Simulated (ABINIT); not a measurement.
Crystal: MoSe.

```
Mo Se
1.0
     3.47067    0.00000    0.00000
    -1.73533    3.00569    0.00000
     0.00000    0.00000    4.37280
Mo Se
1 1
Direct
  0.66667 0.33333 0.02544
  0.33333 0.66667 0.11843
```

The cell was built by a generator and needn't be a form met in nature.

* Program: ABINIT 10.8.3 (patched build)
* Task: single point
* Functional: PBE
* Potentials or basis: JTH PAW PBE v2.0
* Cutoff: 408 eV
* k mesh: 9 × 9 × 6
* Occupations: fermi-dirac, width 0.05 eV
* Spin: no spin polarisation

On this cell: pressure 71.6 GPa; largest force 6.362 eV/Å; band gap on the k mesh none (metal or under the smearing width).

The same run follows on a disturbed copy (atoms moved at random, drawn with an rms of 0.05 Å):

```
CELL_PARAMETERS angstrom
3.47067 0.00000 0.00000
-1.73533 3.00569 0.00000
0.00000 0.00000 4.37280
ATOMIC_POSITIONS crystal
Mo 0.66389 0.33749 0.01988
Se 0.35496 0.68646 0.11841
```

**Question.** What does the disturbed cell give?

**Answer.** The energy (extrapolated to zero smearing) moves by -25.3 meV/atom; pressure 70.6 GPa; largest force 7.788 eV/Å; band gap on the k mesh none (metal or under the smearing width).

Forces in eV/Å, atoms in the order of the input:
```
Mo   2.371  2.234 -7.074
Se  -2.371 -2.234  7.074
```

Stress tensor (GPa, compression positive):
```
 91.54 -14.56  -3.56
-14.56 116.40  -3.37
 -3.56  -3.37   3.91
```

Caveats: the atomic spheres overlap; the pressure on the cell as given is tens of GPa (some runs); this functional lacks dispersion, which binds the layers, so the pressure and a relaxed spacing across them are unreliable (some runs); forces of over 1 eV/Å show positions far from the minimum, so gaps and moduli don't describe the material at rest (some runs); the cell as given lies far from equilibrium (some runs).

Run times: of two timed runs behind this (PBE single point; inputs of 2 atoms), the shorter took 24 s of wall time and the longer 84 s, on one thread of Arm Neoverse V1. Launch command: `abinit run.abi > log 2>&1`. The hosts were shared with other jobs, which can slow a run.
